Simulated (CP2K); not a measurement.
# CHClInNO (SMILES O=C=[N][InH][Cl]) at PBE0/TZV2P-MOLOPT-PBE0-GTH (core potential)

Aim: the energy change on altering one bond length of CHClInNO at PBE0/TZV2P-MOLOPT-PBE0-GTH (core potential), from 2 runs. 

Program for the calculation: CP2K 2026.2.

4 further runs of the same task are left out: 1 that didn't finish, 3 set aside as unsound or not needed. Runs told in other sessions of the task aren't counted.

**1. Starting point**

CHClInNO has 6 atoms, charge 0, and is taken as a singlet. SMILES: `O=C=[N][InH][Cl]`. The shape is that of a PBE0-D4/def2-TZVP optimisation. This is one conformer, not always the lowest.

Bond lengths: O1–C2 1.166 Å, C2–N3 1.205 Å, N3–In4 2.019 Å, In4–Cl5 2.315 Å, In4–H6 1.687 Å. Angles: O1–C2–N3 176.3°, C2–N3–In4 136.4°, N3–In4–Cl5 111.3°, N3–In4–H6 123.4°, Cl5–In4–H6 125.3°.

**2. The energy at PBE0/TZV2P-MOLOPT-PBE0-GTH (core potential)**

Contents of qs.inp:

```
&FORCE_EVAL
    METHOD QUICKSTEP
    &DFT
        BASIS_SET_FILE_NAME BASIS_MOLOPT_UZH
        BASIS_SET_FILE_NAME BASIS_ADMM_UZH
        POTENTIAL_FILE_NAME POTENTIAL_UZH
        CHARGE 0
        MULTIPLICITY 1
        # Quickstep
        &QS
            METHOD GPW
            EPS_DEFAULT 1.0E-10
        &END QS
        # plane-wave cutoff in Ry
        &MGRID
            CUTOFF 400
            REL_CUTOFF 50
            NGRIDS 4
        &END MGRID
        &POISSON
            PERIODIC NONE
            POISSON_SOLVER MULTIPOLE
        &END POISSON
        # SCF settings
        &SCF
            SCF_GUESS ATOMIC
            EPS_SCF 1.0E-06
            MAX_SCF 150
            ADDED_MOS 10
            &DIAGONALIZATION
                ALGORITHM STANDARD
            &END DIAGONALIZATION
            &MIXING
                METHOD DIRECT_P_MIXING
                ALPHA 0.4
            &END MIXING
        &END SCF
        # functional
        &XC
            &XC_FUNCTIONAL
                &PBE
                    SCALE_X 0.75
                    SCALE_C 1.0
                &END PBE
            &END XC_FUNCTIONAL
            # exact exchange
            &HF
                FRACTION 0.25
                &SCREENING
                    EPS_SCHWARZ 1.0E-09
                    SCREEN_ON_INITIAL_P F
                &END SCREENING
                &INTERACTION_POTENTIAL
                    POTENTIAL_TYPE COULOMB
                &END INTERACTION_POTENTIAL
                &MEMORY
                    MAX_MEMORY 1050
                &END MEMORY
            &END HF
        &END XC
        &AUXILIARY_DENSITY_MATRIX_METHOD
            ADMM_TYPE ADMMS
            EXCH_CORRECTION_FUNC PBEX
        &END AUXILIARY_DENSITY_MATRIX_METHOD
        # extra output
        &PRINT
            &MOMENTS
                PERIODIC F
                REFERENCE COM
                MAX_MOMENT 1
            &END MOMENTS
            &MO ON
                ENERGIES T
                OCCUPATION_NUMBERS T
                NDIGITS 6
                &EACH
                    QS_SCF 0
                &END EACH
                ADD_LAST NUMERIC
            &END MO
            &HIRSHFELD OFF
            &END HIRSHFELD
        &END PRINT
    &END DFT
    &SUBSYS
        # vacuum box
        &CELL
            ABC [angstrom] 10.4 11.3 10.1
            PERIODIC NONE
        &END CELL
        &COORD
            O      6.909050     3.485650     5.733500
            C      6.177650     4.335150     6.054700
            N      5.417750     5.179150     6.457500
            In     4.536850     6.833950     5.706700
            Cl     5.154050     7.188050     3.503400
            H      3.490950     7.814350     6.596600
        &END COORD
        &KIND O
            BASIS_SET ORB TZV2P-MOLOPT-PBE0-GTH-q6
            BASIS_SET AUX_FIT admm-tzp-q6
            POTENTIAL GTH-PBE0-q6
        &END KIND
        &KIND C
            BASIS_SET ORB TZV2P-MOLOPT-PBE0-GTH-q4
            BASIS_SET AUX_FIT admm-tzp-q4
            POTENTIAL GTH-PBE0-q4
        &END KIND
        &KIND N
            BASIS_SET ORB TZV2P-MOLOPT-PBE0-GTH-q5
            BASIS_SET AUX_FIT admm-tzp-q5
            POTENTIAL GTH-PBE0-q5
        &END KIND
        &KIND In
            BASIS_SET ORB TZV2P-MOLOPT-PBE0-GTH-q13
            BASIS_SET AUX_FIT admm-tzp-q13
            POTENTIAL GTH-PBE0-q13
        &END KIND
        &KIND Cl
            BASIS_SET ORB TZV2P-MOLOPT-PBE0-GTH-q7
            BASIS_SET AUX_FIT admm-tzp-q7
            POTENTIAL GTH-PBE0-q7
        &END KIND
        &KIND H
            BASIS_SET ORB TZV2P-MOLOPT-PBE0-GTH-q1
            BASIS_SET AUX_FIT admm-tzp-q1
            POTENTIAL GTH-PBE0-q1
        &END KIND
    &END SUBSYS
&END FORCE_EVAL

&GLOBAL
    PROJECT_NAME qs
    RUN_TYPE ENERGY
    PRINT_LEVEL MEDIUM
&END GLOBAL
```

On the command line:

```console
OMP_NUM_THREADS=1 cp2k.psmp -i qs.inp > qs.out 2>&1
```

The program printed:

```text
CP2K| version string:                                       CP2K version 2026.2
[...]
 GLOBAL| Method name                                                        CP2K
[...]
 GLOBAL| Run type                                                         ENERGY
[...]
 DFT| Spin restricted Kohn-Sham (RKS) calculation                            RKS
 DFT| Multiplicity                                                             1
[...]
 DFT| Charge                                                                   0
[...]
 FUNCTIONAL| PBE:
 QS| Method:                                                                 GPW
[...]
 QS| Density cutoff [a.u.]:                                                200.0
[...]
 QS| Relative density cutoff [a.u.]:                                        25.0
[...]
                             - Atoms:                                          6
[...]
                             - Spherical basis functions:                    171
[...]
 Number of electrons:                                                         36
[...]
     1 P_Mix/Diag. 0.40E+00    7.8     1.87597247      -100.9527230804 -1.01E+02
[...]
    16 DIIS/Diag.  0.53E-06    3.1     0.00000095      -104.0539711118 -2.32E-11
  *** SCF run converged in    16 steps ***
[...]
  Overlap energy of the core charge distribution:               0.00000423292551
  Self energy of the core charge distribution:               -203.75052375842378
  Core Hamiltonian energy:                                     58.97206112740805
  Hartree energy:                                              58.82723784546491
  Exchange-correlation energy:                                -14.18208730349040
  Hartree-Fock Exchange energy:                                -3.92066325566467
  Total energy:                                              -104.05397111178037
[...]
                     Mulliken Population Analysis
 #  Atom  Element  Kind  Atomic population                           Net charge
       1     O        1          6.189220                             -0.189220
       2     C        2          3.803316                              0.196684
       3     N        3          5.450508                             -0.450508
       4     In       4         12.134157                              0.865843
       5     Cl       5          7.399555                             -0.399555
       6     H        6          1.023244                             -0.023244
 # Total charge                             36.000000                  0.000000
[...]
  Dipole moment [Debye]
    X= -0.2302566E+01 Y=  0.2318522E+01 Z=  0.1664033E+01  Total=      3.6669281
 ENERGY| Total FORCE_EVAL ( QS ) energy [hartree]           -104.053971111780371
[...]
```

It took 58 s on 1 thread of Arm Neoverse V1, shared host; peak memory 1.1 GiB.

**3. The distorted shape, same level**

Contents of run.inp:

```
&GLOBAL
  PROJECT_NAME run
  RUN_TYPE ENERGY
  PRINT_LEVEL MEDIUM
&END GLOBAL

&FORCE_EVAL
  METHOD QS
  &DFT
    BASIS_SET_FILE_NAME BASIS_MOLOPT_UZH
    BASIS_SET_FILE_NAME BASIS_ADMM_UZH
    POTENTIAL_FILE_NAME POTENTIAL_UZH
    ! Quickstep
    &QS
      METHOD GPW
      EPS_DEFAULT 1.0E-10
    &END QS
    ! plane-wave cutoff in Ry
    &MGRID
      CUTOFF 400
      REL_CUTOFF 50
      NGRIDS 4
    &END MGRID
    ! isolated system
    &POISSON
      PERIODIC NONE
      POISSON_SOLVER MULTIPOLE
    &END POISSON
    ! self-consistent field
    &SCF
      SCF_GUESS ATOMIC
      EPS_SCF 1.0E-06
      MAX_SCF 40
      &OT
        MINIMIZER DIIS
        PRECONDITIONER FULL_SINGLE_INVERSE
      &END OT
      &OUTER_SCF
        EPS_SCF 1.0E-06
        MAX_SCF 10
      &END OUTER_SCF
    &END SCF
    &XC
      &XC_FUNCTIONAL
        &PBE
          SCALE_X 0.75
          SCALE_C 1.0
        &END PBE
      &END XC_FUNCTIONAL
      &HF
        FRACTION 0.25
        &SCREENING
          EPS_SCHWARZ 1.0E-09
        &END SCREENING
        &MEMORY
          MAX_MEMORY 1050
        &END MEMORY
      &END HF
    &END XC
    &AUXILIARY_DENSITY_MATRIX_METHOD
      ADMM_TYPE ADMMS
      EXCH_CORRECTION_FUNC PBEX
    &END AUXILIARY_DENSITY_MATRIX_METHOD
    &PRINT
      &MOMENTS
        PERIODIC F
        REFERENCE COM
        MAX_MOMENT 1
      &END MOMENTS
      &MO_CUBES
        NLUMO 5
        NHOMO -1
        WRITE_CUBE F
      &END MO_CUBES
      &HIRSHFELD OFF
      &END HIRSHFELD
    &END PRINT
  &END DFT
  ! structure
  &SUBSYS
    ! vacuum box
    &CELL
      ABC 10.7 11.6 10.4
      PERIODIC NONE
    &END CELL
    &COORD
      O      1.941769    -2.614519    -0.208869
      C      1.210369    -1.765019     0.112331
      N      0.450469    -0.921019     0.515131
      In    -0.430431     0.733781    -0.235669
      Cl     0.186769     1.087881    -2.438969
      H     -1.790100     2.008300     0.921200
    &END COORD
    &TOPOLOGY
      &CENTER_COORDINATES
      &END CENTER_COORDINATES
    &END TOPOLOGY
    &KIND O
      BASIS_SET ORB TZV2P-MOLOPT-PBE0-GTH-q6
      BASIS_SET AUX_FIT admm-tzp-q6
      POTENTIAL GTH-PBE0-q6
    &END KIND
    &KIND C
      BASIS_SET ORB TZV2P-MOLOPT-PBE0-GTH-q4
      BASIS_SET AUX_FIT admm-tzp-q4
      POTENTIAL GTH-PBE0-q4
    &END KIND
    &KIND N
      BASIS_SET ORB TZV2P-MOLOPT-PBE0-GTH-q5
      BASIS_SET AUX_FIT admm-tzp-q5
      POTENTIAL GTH-PBE0-q5
    &END KIND
    &KIND In
      BASIS_SET ORB TZV2P-MOLOPT-PBE0-GTH-q13
      BASIS_SET AUX_FIT admm-tzp-q13
      POTENTIAL GTH-PBE0-q13
    &END KIND
    &KIND Cl
      BASIS_SET ORB TZV2P-MOLOPT-PBE0-GTH-q7
      BASIS_SET AUX_FIT admm-tzp-q7
      POTENTIAL GTH-PBE0-q7
    &END KIND
    &KIND H
      BASIS_SET ORB TZV2P-MOLOPT-PBE0-GTH-q1
      BASIS_SET AUX_FIT admm-tzp-q1
      POTENTIAL GTH-PBE0-q1
    &END KIND
  &END SUBSYS
&END FORCE_EVAL
```

On the command line:

```console
OMP_NUM_THREADS=1 cp2k.psmp -i run.inp > run.out 2>&1
```

The program printed:

```text
CP2K| version string:                                       CP2K version 2026.2
[...]
 GLOBAL| Method name                                                        CP2K
[...]
 GLOBAL| Run type                                                         ENERGY
[...]
 DFT| Spin restricted Kohn-Sham (RKS) calculation                            RKS
 DFT| Multiplicity                                                             1
[...]
 DFT| Charge                                                                   0
[...]
 FUNCTIONAL| PBE:
 QS| Method:                                                                 GPW
[...]
 QS| Density cutoff [a.u.]:                                                200.0
[...]
 QS| Relative density cutoff [a.u.]:                                        25.0
[...]
                             - Atoms:                                          6
[...]
                             - Spherical basis functions:                    171
[...]
 Number of electrons:                                                         36
[...]
     1 OT DIIS     0.80E-01    8.3     0.11591265      -100.8626729839 -1.01E+02
[...]
    35 OT DIIS     0.80E-01    3.7     0.00000086      -104.0191907962 -7.68E-10
  *** SCF run converged in    35 steps ***
[...]
  Overlap energy of the core charge distribution:               0.00000414971088
  Self energy of the core charge distribution:               -203.75052375842378
  Core Hamiltonian energy:                                     58.85976977725558
  Hartree energy:                                              58.90073674271886
  Exchange-correlation energy:                                -14.13000772268017
  Hartree-Fock Exchange energy:                                -3.89916998477568
  Total energy:                                              -104.01919079619428
[...]
                     Mulliken Population Analysis
 #  Atom  Element  Kind  Atomic population                           Net charge
       1     O        1          6.186026                             -0.186026
       2     C        2          3.803436                              0.196564
       3     N        3          5.437948                             -0.437948
       4     In       4         12.192263                              0.807737
       5     Cl       5          7.380387                             -0.380387
       6     H        6          0.999939                              0.000061
 # Total charge                             36.000000                  0.000000
[...]
  Dipole moment [Debye]
    X= -0.1886713E+01 Y=  0.1960784E+01 Z=  0.1255082E+01  Total=      2.9965962
[...]
 HOMO - LUMO gap [eV] :    5.718738
 ENERGY| Total FORCE_EVAL ( QS ) energy [hartree]           -104.019190796194280
[...]
```

Wall time 2.3 min (1 thread of Arm Neoverse V1, shared host); peak memory 1.2 GiB.

**4. Results**

Level: PBE0/TZV2P-MOLOPT-PBE0-GTH (core potential).

| quantity | value |
| --- | --- |
| first shape: total energy | -104.05397 Eh |
| first shape: dipole moment | 3.67 D |
| first shape: HOMO energy | -8.51 eV |
| first shape: LUMO energy | -2.06 eV |
| first shape: HOMO–LUMO gap | 6.45 eV |
| distorted shape: total energy | -104.01919 Eh |
| distorted shape: dipole moment | 3.00 D |
| distorted shape: HOMO energy | -8.64 eV |
| distorted shape: LUMO energy | -2.92 eV |
| distorted shape: HOMO–LUMO gap | 5.72 eV |
| energy change with the In4–H6 bond stretched from 1.687 to 2.194 Å | 0.946 eV |

In words: With the In4–H6 bond stretched from 1.687 to 2.194 Å the energy rises by 0.95 eV (21.8 kcal/mol).
